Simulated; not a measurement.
# Cu4O4F: the cost of one run

Program: an electronic-structure code. Level of theory: DFT PBE, scalar-relativistic, plane waves, PAW. These are calculated values, not measurements.

3 further runs of the same task are left out: 3 set aside as unsound or not needed.

**1. Starting point**

The structure is monoclinic, space group P2 (No. 3). Conventional cell: a = 2.949 Å, b = 26.015 Å, c = 2.949 Å, α = 90.00°, β = 90.16°, γ = 90.00°. Around O (site symmetry 2) lie 2 Cu at 1.96 Å. Cu (site symmetry 2) has 4 O at 1.96 Å in its first shell of neighbours. O (site symmetry 2) is surrounded by 4 Cu at 1.96 Å. O (site symmetry 2) has 4 Cu at 1.89 to 1.96 Å in its first shell of neighbours. Cu (site symmetry 2) is surrounded by 2 O at 1.89 Å.

Coordinates:

```cif
data_structure
_symmetry_space_group_name_H-M 'P 1'
_symmetry_Int_Tables_number 1
_cell_length_a 2.9487
_cell_length_b 2.9487
_cell_length_c 26.0147
_cell_angle_alpha 90.000
_cell_angle_beta 90.000
_cell_angle_gamma 90.159
_cell_volume 226.19
loop_
_atom_site_label
_atom_site_type_symbol
_atom_site_fract_x
_atom_site_fract_y
_atom_site_fract_z
_atom_site_occupancy
O1 O 0.50000 0.50000 0.32674 1
Cu1 Cu 0.50000 0.00000 0.37624 1
O2 O 0.50000 0.50000 0.42574 1
Cu2 Cu 0.00000 0.50000 0.47525 1
O3 O 0.50000 0.50000 0.52465 1
Cu3 Cu 0.50000 0.00000 0.57418 1
O4 O 0.50000 0.50000 0.62397 1
Cu4 Cu 0.00000 0.50000 0.66916 1
```

Miller indices refer to the conventional cell of the relaxed bulk, Cccm (No. 66): a = 4.164 Å, b = 4.176 Å, c = 5.151 Å, α = 90.00°, β = 90.00°, γ = 90.00°.

It is a (001) slab, 9.0 Å thick as cut, with 17 Å of vacuum; its outer planes are Cu (top) and O (bottom). An earlier relaxation, lower half held, gave -28762.4038 eV, work function 4.50 eV (top face), 8.48 eV (bottom face), dipole along +c 0.191 e·Å per cell.

**2. F put at a top (Cu) site**

File input.yaml:

```yaml
crystal:
  lattice:
    - [2.9487032672, 0.0, 0.0]
    - [-0.0081921896, 2.9486918873, 0.0]
    - [0.0, 0.0, 28.0147086926]
  atoms:
    - { symbol: O, position: [0.5, 0.5, 0.303412043] }
    - { symbol: Cu, position: [0.5, 0.0, 0.3493813066] }
    - { symbol: O, position: [0.5, 0.5, 0.3953505702] }
    - { symbol: Cu, position: [0.0, 0.5, 0.4413198338] }
    - { symbol: O, position: [0.5, 0.5, 0.4871901675] }
    - { symbol: Cu, position: [0.5, 0.0, 0.5331874255] }
    - { symbol: O, position: [0.5, 0.5, 0.5794245913] }
    - { symbol: Cu, position: [0.0, 0.5, 0.6213847911] }
    - { symbol: F, position: [0.0, 0.5, 0.6892063066] }
basis:
  ecutwfc: 420
kpoints:
  mp_grid: { grid: [10, 10, 1] }
hamiltonian:
  xc: pbe
scf:
  occupations: { method: gaussian, width: 0.1 }
output:
  forces: true
  eigenvalues: true
  write_density: true
  write_potential: true
  elf: true
  volumetric_format: npy
relax:
  adjacent_minimum: "off"
  f_tol: 0.03
  max_steps: 70
  constraints: [{ sites: [0, 1, 2, 3] }]
efield:
  axis: 3
  dipole_correction: true
  ramp_width: 0.04
```

Command:

```bash
$ dft run input.yaml --threads 2 --pin off --max-ram 5120MiB --backend cpu --events-out ev --progress --plain --runs-dir out
```

What time and memory should one allow on 2 threads of Intel Xeon at 2.60GHz (Ice Lake), shared host?

About 2.8 min, with a peak of 0.97 GiB.
